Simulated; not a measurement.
# CdHgO2: how the settings move a single-point run

Question: which choices in the input matter for CdHgO2? The cell is built on a prototype (ordering on zincblende) and needn't be the phase found in nature.

Method: reference: DFT, PBE, plane waves, PAW.

3 further runs of the same task are left out: 3 that didn't finish.

## (1) The structure to begin with

The structure is tetragonal, space group P-4m2 (No. 115). The conventional cell has a = 3.641 Å, b = 3.641 Å, c = 5.133 Å, α = 90.00°, β = 90.00°, γ = 90.00°. Cd (site symmetry -4m2) has 4 O at 2.19 Å as nearest neighbours. O (site symmetry 2mm) has 2 Cd at 2.19 Å and 2 Hg at 2.26 Å as nearest neighbours. Around Hg (site symmetry -4m2) lie 4 O at 2.26 Å.

Structure file:

```xyz
4
Lattice="3.6413 0.0000 0.0000 0.0000 3.6413 0.0000 0.0000 0.0000 5.1329" Properties=species:S:1:pos:R:3 pbc="T T T"
Cd    0.0000    0.0000    0.0000
O     0.0000    1.8206    1.2215
Hg    1.8206    1.8206    2.5664
O     1.8206    0.0000    3.9114
```

## (2) Reference

input.yaml reads:

```yaml
crystal:
  lattice:
    - [3.6412914577, 0.0, 0.0]
    - [0.0, 3.6412914577, 0.0]
    - [0.0, 0.0, 5.1328868826]
  atoms:
    - { symbol: Cd, position: [0.0, 0.0, 0.0] }
    - { symbol: O, position: [0.0, 0.5, 0.23797217] }
    - { symbol: Hg, position: [0.5, 0.5, 0.5] }
    - { symbol: O, position: [0.5, 0.0, 0.76202783] }
kpoints:
  mp_grid: { grid: [6, 6, 4] }
hamiltonian:
  xc: pbe
scf:
  occupations: { method: fermi_dirac, width: 0.02 }
  n_extra_bands: 5
output:
  forces: true
  stress: true
  eigenvalues: true
```

Launch:

```console
$ dft run input.yaml --threads 4 --pin off --max-ram 3686MiB --backend cpu --events-out ev --progress --plain --runs-dir out
```

What it wrote (excerpt; [...] marks lines left out):

```text
Warning: RAYON_NUM_THREADS=4 ignored (pool sized by the plan → 4); use --threads N
scf.n_extra_bands = 5 over 26 filled bands (N_el = 52.0): the run solves 31 bands
[...]
Pseudopotentials: kind: paw
Pseudopotential: Cd, paw, valence charge 20, recommended cutoff 420 eV (normal), Cd.paw
Pseudopotential: O, paw, valence charge 6, recommended cutoff 420 eV (normal), O.paw
Pseudopotential: Hg, paw, valence charge 20, recommended cutoff 420 eV (normal), Hg.paw
Functional definition: PBE
[...]
Crystal: 4 atoms, lattice volume = 68.057 Å³
Basis set: ecut = 420 eV, 1305 PW (Γ), exchange–correlation on 50×50×72 points (8 copies of the dense FFT grid, shifted against one another)
Bands: 31, of which v1, the nominal top of the filled ones, is band 26 counted from 1 (25 counted from 0)
Symmetry: 8 space group operations
Space group: P-4m2 (ITA 115), of the structure as read, at distance tolerance 4.1e-5 Å
k-points: 30 of 144 (time reversal used)
[...]
SCF iter   1: F=—  HF=-23200.137216 eV  |F-HF|=—  |Δ(HF+E_count)|=         —  Δρ=1.70e-3  dr2=2.20e-3  ethr=1.77e-3  ⟨swp⟩=6.0  Hψ=3552  notcnv=0
[...]
SCF iter   7: F=-23200.138713 eV  HF=-23200.138713 eV  |F-HF|=2.63e-9  |Δ(HF+E_count)|=   8.71e-8  Δρ=4.96e-6  dr2=1.17e-8  ethr=1.92e-10  ⟨swp⟩=6.9  Hψ=3515  notcnv=0
[...]
SCF converged after 7 iterations
Free energy (F): -23200.138713 eV
[...]
E sigma→0 (E₀):  -23200.138439 eV
Entropy (-TS):   -0.000547 eV (-0.137 meV/atom)
Fermi energy:    9.240310 eV
[...]
--- Forces (eV/Å), atoms counted from 1 ---
  atom   1  Cd     0.00000000     0.00000000     0.00000000
  atom   2  O      0.00000000     0.00000000    -0.01610798
  atom   3  Hg     0.00000000     0.00000000     0.00000000
  atom   4  O      0.00000000     0.00000000     0.01610798
[...]
--- Stress (GPa, compression-positive) ---
        3.778793       0.000000       0.000000
        0.000000       3.778793       0.000000
       -0.000000       0.000000       3.769608
  P = ⅓ Tr σ = 3.7757 GPa (37.757 kbar)
--- Band table (eV; the first three rows and the last of 30) ---
[...]
```

Wall time 2.7 s (4 threads of Arm Neoverse N1, shared host); peak memory 0.41 GiB.

## (3) Changing settings: mp_grid.grid [3, 3, 3]

Changes to input.yaml since step 2:

```diff
@@ -11,3 +11,3 @@
 kpoints:
-  mp_grid: { grid: [6, 6, 4] }
+  mp_grid: { grid: [3, 3, 3] }
 hamiltonian:
```

Launch:

```console
$ dft run input.yaml --threads 4 --pin off --max-ram 3686MiB --backend cpu --events-out ev --progress --plain --runs-dir out
```

What it wrote (excerpt; [...] marks lines left out):

```text
Warning: RAYON_NUM_THREADS=4 ignored (pool sized by the plan → 4); use --threads N
scf.n_extra_bands = 5 over 26 filled bands (N_el = 52.0): the run solves 31 bands
[...]
[... 5 set-up lines as earlier in the session ...]
[...]
Crystal: 4 atoms, lattice volume = 68.057 Å³
Basis set: ecut = 420 eV, 1305 PW (Γ), exchange–correlation on 50×50×72 points (8 copies of the dense FFT grid, shifted against one another)
Bands: 31, of which v1, the nominal top of the filled ones, is band 26 counted from 1 (25 counted from 0)
[... 2 set-up lines as earlier in the session ...]
k-points: 6 of 27 (time reversal used)
[...]
SCF iter   1: F=—  HF=-23200.094643 eV  |F-HF|=—  |Δ(HF+E_count)|=         —  Δρ=1.58e-3  dr2=1.29e-3  ethr=1.77e-3  ⟨swp⟩=6.0  Hψ=711  notcnv=0
[...]
SCF iter   6: F=-23200.096390 eV  HF=-23200.096390 eV  |F-HF|=2.80e-8  |Δ(HF+E_count)|=   3.55e-7  Δρ=7.90e-6  dr2=3.45e-8  ethr=1.92e-10  ⟨swp⟩=5.7  Hψ=759  notcnv=0
[...]
SCF converged after 6 iterations
Free energy (F): -23200.096390 eV
[...]
E sigma→0 (E₀):  -23200.095262 eV
Entropy (-TS):   -0.002256 eV (-0.564 meV/atom)
Fermi energy:    9.246406 eV
[...]
--- Forces (eV/Å), atoms counted from 1 ---
  atom   1  Cd    -0.00000000     0.00000000     0.00000000
  atom   2  O      0.00000000     0.00000000    -0.02845264
  atom   3  Hg     0.00000000     0.00000000     0.00000000
  atom   4  O      0.00000000     0.00000000     0.02845264
[...]
--- Stress (GPa, compression-positive) ---
        3.977776       0.000000       0.000000
        0.000000       3.977776       0.000000
        0.000000       0.000000       3.569614
  P = ⅓ Tr σ = 3.8417 GPa (38.417 kbar)
--- Band table (eV; the first three rows and the last of 6) ---
[...]
```

It took 1 s on 4 threads of Arm Neoverse N1, shared host; peak memory 0.35 GiB.

Changing the k-point mesh moves the energy by +10.6 meV/atom. The energy is not variational in the mesh, so the sign tells nothing. Cost: 6 SCF cycles against 7, 1 s against 2.7 s.

## (4) Variant: ecutwfc 250

Changes to input.yaml since step 2:

```diff
@@ -21 +21,3 @@
   eigenvalues: true
+basis:
+  ecutwfc: 250
```

Launch:

```console
$ dft run input.yaml --threads 4 --pin off --max-ram 3686MiB --backend cpu --events-out ev --progress --plain --runs-dir out
```

What it wrote (excerpt; [...] marks lines left out):

```text
Warning: basis.ecutwfc = 250 eV is below the records' recommended 420 eV, and the density's cutoff is lower with it unless basis.ecutrho_ratio is high enough to keep the records' density cutoff: compare with a run at a higher cutoff
Warning: RAYON_NUM_THREADS=4 ignored (pool sized by the plan → 4); use --threads N
scf.n_extra_bands = 5 over 26 filled bands (N_el = 52.0): the run solves 31 bands
[...]
[... 5 set-up lines as earlier in the session ...]
[...]
Crystal: 4 atoms, lattice volume = 68.057 Å³
Basis set: ecut = 250 eV, 625 PW (Γ), exchange–correlation on 40×40×54 points (8 copies of the dense FFT grid, shifted against one another)
Bands: 31, of which v1, the nominal top of the filled ones, is band 26 counted from 1 (25 counted from 0)
[... 2 set-up lines as earlier in the session ...]
k-points: 30 of 144 (time reversal used)
[...]
SCF iter   1: F=—  HF=-23193.852072 eV  |F-HF|=—  |Δ(HF+E_count)|=         —  Δρ=5.06e-2  dr2=6.73e-1  ethr=1.77e-3  ⟨swp⟩=5.9  Hψ=3357  notcnv=0
[...]
SCF iter   7: F=-23193.659002 eV  HF=-23193.659002 eV  |F-HF|=2.12e-9  |Δ(HF+E_count)|=   1.15e-8  Δρ=3.96e-6  dr2=4.15e-9  ethr=1.92e-10  ⟨swp⟩=7.7  Hψ=3074  notcnv=0
[...]
SCF converged after 7 iterations
Free energy (F): -23193.659002 eV
[...]
E sigma→0 (E₀):  -23193.658611 eV
Entropy (-TS):   -0.000781 eV (-0.195 meV/atom)
Fermi energy:    9.137389 eV
[...]
--- Forces (eV/Å), atoms counted from 1 ---
  atom   1  Cd     0.00000000     0.00000000     0.00000000
  atom   2  O      0.00000000     0.00000000     0.07457616
  atom   3  Hg    -0.00000000     0.00000000     0.00000000
  atom   4  O      0.00000000     0.00000000    -0.07457616
[...]
--- Stress (GPa, compression-positive) ---
        0.401918       0.000000       0.000000
        0.000000       0.401918       0.000000
        0.000000       0.000000       0.742442
  P = ⅓ Tr σ = 0.5154 GPa (5.154 kbar)
--- Band table (eV; the first three rows and the last of 30) ---
[...]
```

It took 1.6 s on 4 threads of Arm Neoverse N1, shared host; peak memory 0.33 GiB.

Changing the cutoff moves the energy by +1.62 eV/atom, and the pressure goes from 3.8 to 0.5 GPa and the largest force goes from 0.02 to 0.07 eV/Å. The lower cutoff gives the higher energy: the smaller basis describes the state less well. The log warns that the cutoff is under what these potentials recommend, so the shift is basis error. Cost: 1.6 s against 2.7 s.

## (5) Changed: occupations.method methfessel_paxton, occupations.width 0.05

Changes to input.yaml since step 2:

```diff
@@ -15,3 +15,3 @@
 scf:
-  occupations: { method: fermi_dirac, width: 0.02 }
+  occupations: { method: methfessel_paxton, width: 0.05 }
   n_extra_bands: 5
```

Launch:

```console
$ dft run input.yaml --threads 4 --pin off --max-ram 3686MiB --backend cpu --events-out ev --progress --plain --runs-dir out
```

What it wrote (excerpt; [...] marks lines left out):

```text
Warning: RAYON_NUM_THREADS=4 ignored (pool sized by the plan → 4); use --threads N
scf.n_extra_bands = 5 over 26 filled bands (N_el = 52.0): the run solves 31 bands
[...]
[... 5 set-up lines as earlier in the session ...]
[...]
Crystal: 4 atoms, lattice volume = 68.057 Å³
Basis set: ecut = 420 eV, 1305 PW (Γ), exchange–correlation on 50×50×72 points (8 copies of the dense FFT grid, shifted against one another)
Bands: 31, of which v1, the nominal top of the filled ones, is band 26 counted from 1 (25 counted from 0)
[... 2 set-up lines as earlier in the session ...]
[...]
Free energy (F): -23200.138424 eV
[...]
E sigma→0 (E₀):  -23200.138431 eV
Entropy (-TS):   0.000028 eV (0.007 meV/atom)
Fermi energy:    9.229751 eV
Step filling:    the computed levels leave a gap of 0.0000 eV = 0.0 smearing widths at the electron count; against every level under it full and every level over it empty, smearing changes F+E_penalty+E_count by -0.137 meV and its σ→0 estimate by -0.144 meV
[...]
--- Forces (eV/Å), atoms counted from 1 ---
  atom   1  Cd    -0.00000000     0.00000000     0.00000000
  atom   2  O      0.00000000     0.00000000    -0.01619205
  atom   3  Hg    -0.00000000     0.00000000     0.00000000
  atom   4  O      0.00000000     0.00000000     0.01619205
[...]
--- Stress (GPa, compression-positive) ---
        3.774983       0.000000      -0.000000
        0.000000       3.774983       0.000000
        0.000000       0.000000       3.773857
  P = ⅓ Tr σ = 3.7746 GPa (37.746 kbar)
--- Band table (eV; the first three rows and the last of 30) ---
[...]
```

Wall time 2.7 s (4 threads of Arm Neoverse N1, shared host); peak memory 0.41 GiB.

Changing the smearing hardly moves the energy: 0.0 meV/atom.

## (6) Changed: ecutwfc 300

Changes to input.yaml since step 2:

```diff
@@ -21 +21,3 @@
   eigenvalues: true
+basis:
+  ecutwfc: 300
```

Launch:

```console
$ dft run input.yaml --threads 4 --pin off --max-ram 3686MiB --backend cpu --events-out ev --progress --plain --runs-dir out
```

What it wrote (excerpt; [...] marks lines left out):

```text
Warning: basis.ecutwfc = 300 eV is below the records' recommended 420 eV, and the density's cutoff is lower with it unless basis.ecutrho_ratio is high enough to keep the records' density cutoff: compare with a run at a higher cutoff
Warning: RAYON_NUM_THREADS=4 ignored (pool sized by the plan → 4); use --threads N
scf.n_extra_bands = 5 over 26 filled bands (N_el = 52.0): the run solves 31 bands
[...]
[... 5 set-up lines as earlier in the session ...]
[...]
Crystal: 4 atoms, lattice volume = 68.057 Å³
Basis set: ecut = 300 eV, 799 PW (Γ), exchange–correlation on 48×48×60 points (8 copies of the dense FFT grid, shifted against one another)
Bands: 31, of which v1, the nominal top of the filled ones, is band 26 counted from 1 (25 counted from 0)
[... 2 set-up lines as earlier in the session ...]
k-points: 30 of 144 (time reversal used)
[...]
SCF iter   1: F=—  HF=-23198.970118 eV  |F-HF|=—  |Δ(HF+E_count)|=         —  Δρ=1.57e-2  dr2=5.45e-2  ethr=1.77e-3  ⟨swp⟩=6.0  Hψ=3439  notcnv=0
[...]
SCF iter   7: F=-23198.970950 eV  HF=-23198.970950 eV  |F-HF|=6.71e-8  |Δ(HF+E_count)|=   7.03e-7  Δρ=8.09e-6  dr2=6.52e-8  ethr=1.92e-10  ⟨swp⟩=6.3  Hψ=3748  notcnv=0
[...]
SCF converged after 7 iterations
Free energy (F): -23198.970950 eV
[...]
E sigma→0 (E₀):  -23198.970617 eV
Entropy (-TS):   -0.000666 eV (-0.166 meV/atom)
Fermi energy:    9.240074 eV
[...]
--- Forces (eV/Å), atoms counted from 1 ---
  atom   1  Cd     0.00000000     0.00000000     0.00000000
  atom   2  O      0.00000000     0.00000000    -0.10570126
  atom   3  Hg     0.00000000     0.00000000     0.00000000
  atom   4  O      0.00000000     0.00000000     0.10570126
[...]
--- Stress (GPa, compression-positive) ---
        4.107527       0.000000      -0.000000
        0.000000       4.107527       0.000000
        0.000000       0.000000       4.030429
  P = ⅓ Tr σ = 4.0818 GPa (40.818 kbar)
--- Band table (eV; the first three rows and the last of 30) ---
[...]
```

It took 1.9 s on 4 threads of Arm Neoverse N1, shared host; peak memory 0.35 GiB.

Changing the cutoff moves the energy by +291.9 meV/atom, and the pressure goes from 3.8 to 4.1 GPa and the largest force goes from 0.02 to 0.11 eV/Å. The lower cutoff gives the higher energy: the smaller basis describes the state less well. The log warns that the cutoff is under what these potentials recommend, so the shift is basis error. Cost: 1.9 s against 2.7 s.

## (7) Variant: ecutwfc 900

Changes to input.yaml since step 2:

```diff
@@ -21 +21,3 @@
   eigenvalues: true
+basis:
+  ecutwfc: 900
```

Launch:

```console
$ dft run input.yaml --threads 4 --pin off --max-ram 3686MiB --backend cpu --events-out ev --progress --plain --runs-dir out
```

What it wrote (excerpt; [...] marks lines left out):

```text
Warning: RAYON_NUM_THREADS=4 ignored (pool sized by the plan → 4); use --threads N
scf.n_extra_bands = 5 over 26 filled bands (N_el = 52.0): the run solves 31 bands
[...]
[... 5 set-up lines as earlier in the session ...]
[...]
Crystal: 4 atoms, lattice volume = 68.057 Å³
Basis set: ecut = 900 eV, 4185 PW (Γ), exchange–correlation on 72×72×108 points (8 copies of the dense FFT grid, shifted against one another)
Bands: 31, of which v1, the nominal top of the filled ones, is band 26 counted from 1 (25 counted from 0)
[... 2 set-up lines as earlier in the session ...]
k-points: 30 of 144 (time reversal used)
[...]
SCF iter   1: F=—  HF=-23200.156397 eV  |F-HF|=—  |Δ(HF+E_count)|=         —  Δρ=1.85e-3  dr2=2.10e-3  ethr=1.77e-3  ⟨swp⟩=6.0  Hψ=3648  notcnv=0
[...]
SCF iter   7: F=-23200.157825 eV  HF=-23200.157825 eV  |F-HF|=1.99e-9  |Δ(HF+E_count)|=   1.36e-7  Δρ=3.20e-6  dr2=6.34e-9  ethr=1.92e-10  ⟨swp⟩=7.3  Hψ=3589  notcnv=0
[...]
SCF converged after 7 iterations
Free energy (F): -23200.157825 eV
[...]
E sigma→0 (E₀):  -23200.157552 eV
Entropy (-TS):   -0.000546 eV (-0.137 meV/atom)
Fermi energy:    9.239414 eV
[...]
--- Forces (eV/Å), atoms counted from 1 ---
  atom   1  Cd    -0.00000000     0.00000000     0.00000000
  atom   2  O      0.00000000     0.00000000    -0.01329489
  atom   3  Hg     0.00000000     0.00000000     0.00000000
  atom   4  O      0.00000000     0.00000000     0.01329489
[...]
--- Stress (GPa, compression-positive) ---
        3.774024       0.000000      -0.000000
        0.000000       3.774024       0.000000
       -0.000000       0.000000       3.762451
  P = ⅓ Tr σ = 3.7702 GPa (37.702 kbar)
--- Band table (eV; the first three rows and the last of 30) ---
[...]
```

It took 6 s on 4 threads of Arm Neoverse N1, shared host; peak memory 0.54 GiB.

Changing the cutoff moves the energy by -4.8 meV/atom. More plane waves (900 against 420 eV) lower the energy, so the reference carries about that much basis error. Cost: 6 s against 2.7 s.

## (8) Changed: occupations.method methfessel_paxton, occupations.width 0.2

Changes to input.yaml since step 2:

```diff
@@ -15,3 +15,3 @@
 scf:
-  occupations: { method: fermi_dirac, width: 0.02 }
+  occupations: { method: methfessel_paxton, width: 0.2 }
   n_extra_bands: 5
```

Launch:

```console
$ dft run input.yaml --threads 4 --pin off --max-ram 3686MiB --backend cpu --events-out ev --progress --plain --runs-dir out
```

What it wrote (excerpt; [...] marks lines left out):

```text
Warning: RAYON_NUM_THREADS=4 ignored (pool sized by the plan → 4); use --threads N
scf.n_extra_bands = 5 over 26 filled bands (N_el = 52.0): the run solves 31 bands
[...]
[... 5 set-up lines as earlier in the session ...]
[...]
Crystal: 4 atoms, lattice volume = 68.057 Å³
Basis set: ecut = 420 eV, 1305 PW (Γ), exchange–correlation on 50×50×72 points (8 copies of the dense FFT grid, shifted against one another)
Bands: 31, of which v1, the nominal top of the filled ones, is band 26 counted from 1 (25 counted from 0)
[... 2 set-up lines as earlier in the session ...]
[...]
Free energy (F): -23200.137410 eV
[...]
E sigma→0 (E₀):  -23200.138639 eV
Entropy (-TS):   0.004917 eV (1.229 meV/atom)
Fermi energy:    9.225963 eV
Step filling:    the computed levels leave a gap of 0.0000 eV = 0.0 smearing widths at the electron count; against every level under it full and every level over it empty, smearing changes F+E_penalty+E_count by +0.879 meV and its σ→0 estimate by -0.351 meV
[...]
--- Forces (eV/Å), atoms counted from 1 ---
  atom   1  Cd     0.00000000     0.00000000     0.00000000
  atom   2  O      0.00000000     0.00000000    -0.01531938
  atom   3  Hg     0.00000000     0.00000000     0.00000000
  atom   4  O      0.00000000     0.00000000     0.01531938
[...]
--- Stress (GPa, compression-positive) ---
        3.757151       0.000000       0.000000
        0.000000       3.757151       0.000000
        0.000000       0.000000       3.767518
  P = ⅓ Tr σ = 3.7606 GPa (37.606 kbar)
--- Band table (eV; the first three rows and the last of 30) ---
[...]
```

Run time: 2.7 s. Hardware: 4 threads of Arm Neoverse N1, shared host; peak memory 0.41 GiB.

Changing the smearing hardly moves the energy: 0.0 meV/atom.

## (9) All runs together

| run | ending | energy change | pressure (GPa) | gap (eV) | force (eV/Å) | cycles | time |
| --- | --- | --- | --- | --- | --- | --- | --- |
| reference | converged | 0 | 3.8 | 0.00 | 0.02 | 7 | 2.7 s |
| 1: mp_grid.grid [3, 3, 3] | converged | +10.6 meV/atom | 3.8 | 0.00 | 0.03 | 6 | 1 s |
| 2: ecutwfc 250 | converged | +1.62 eV/atom | 0.5 | 0.01 | 0.07 | 7 | 1.6 s |
| 3: occupations.method methfessel_paxton, occupations.width 0.05 | converged | 0.0 meV/atom (σ→0) | 3.8 | 0.00 | 0.02 | 7 | 2.7 s |
| 4: ecutwfc 300 | converged | +291.9 meV/atom | 4.1 | 0.00 | 0.11 | 7 | 1.9 s |
| 5: ecutwfc 900 | converged | -4.8 meV/atom | 3.8 | 0.00 | 0.01 | 7 | 6 s |
| 6: occupations.method methfessel_paxton, occupations.width 0.2 | converged | 0.0 meV/atom (σ→0) | 3.8 | 0.00 | 0.02 | 7 | 2.7 s |

Residual by cycle in the longest SCF loop of each run; runs are numbered as in the table. The quantity is the density residual dr2, in eV.

| cycle | reference | run 1 | run 2 | run 3 | run 4 | run 5 | run 6 |
| --- | --- | --- | --- | --- | --- | --- | --- |
| 1 | 0.0022 | 0.00129 | 0.673 | 0.0022 | 0.0545 | 0.0021 | 0.00225 |
| 2 | 3.5e-4 | 4.5e-4 | 1.38 | 3.5e-4 | 0.00942 | 4.0e-4 | 5.3e-4 |
| 3 | 7.3e-5 | 1.3e-4 | 0.00477 | 7.4e-5 | 0.00144 | 6.0e-5 | 9.4e-5 |
| 4 | 1.4e-5 | 1.4e-5 | 1.2e-4 | 1.4e-5 | 1.3e-4 | 1.4e-5 | 1.6e-5 |
| 5 | 1.9e-6 | 1.1e-6 | 6.2e-6 | 1.8e-6 | 6.6e-6 | 2.0e-6 | 2.8e-6 |
| 6 | 1.7e-7 | 3.4e-8 | 1.5e-7 | 1.7e-7 | 8.2e-7 | 1.2e-7 | 3.0e-7 |
| 7 | 1.2e-8 | - | 4.1e-9 | 1.1e-8 | 6.5e-8 | 6.3e-9 | 2.9e-8 |

What this shows: Semilocal functionals close small gaps, so the missing gap need not be the real solid's. Runs 2 and 4 ran under the cutoff that the potentials recommend, as the log warns, so basis error is mixed into their values, and swamps them where the cutoff is far short. Of the variants the dearest is «ecutwfc 900» (6 s), the cheapest «mp_grid.grid [3, 3, 3]» (1 s), on a shared host.
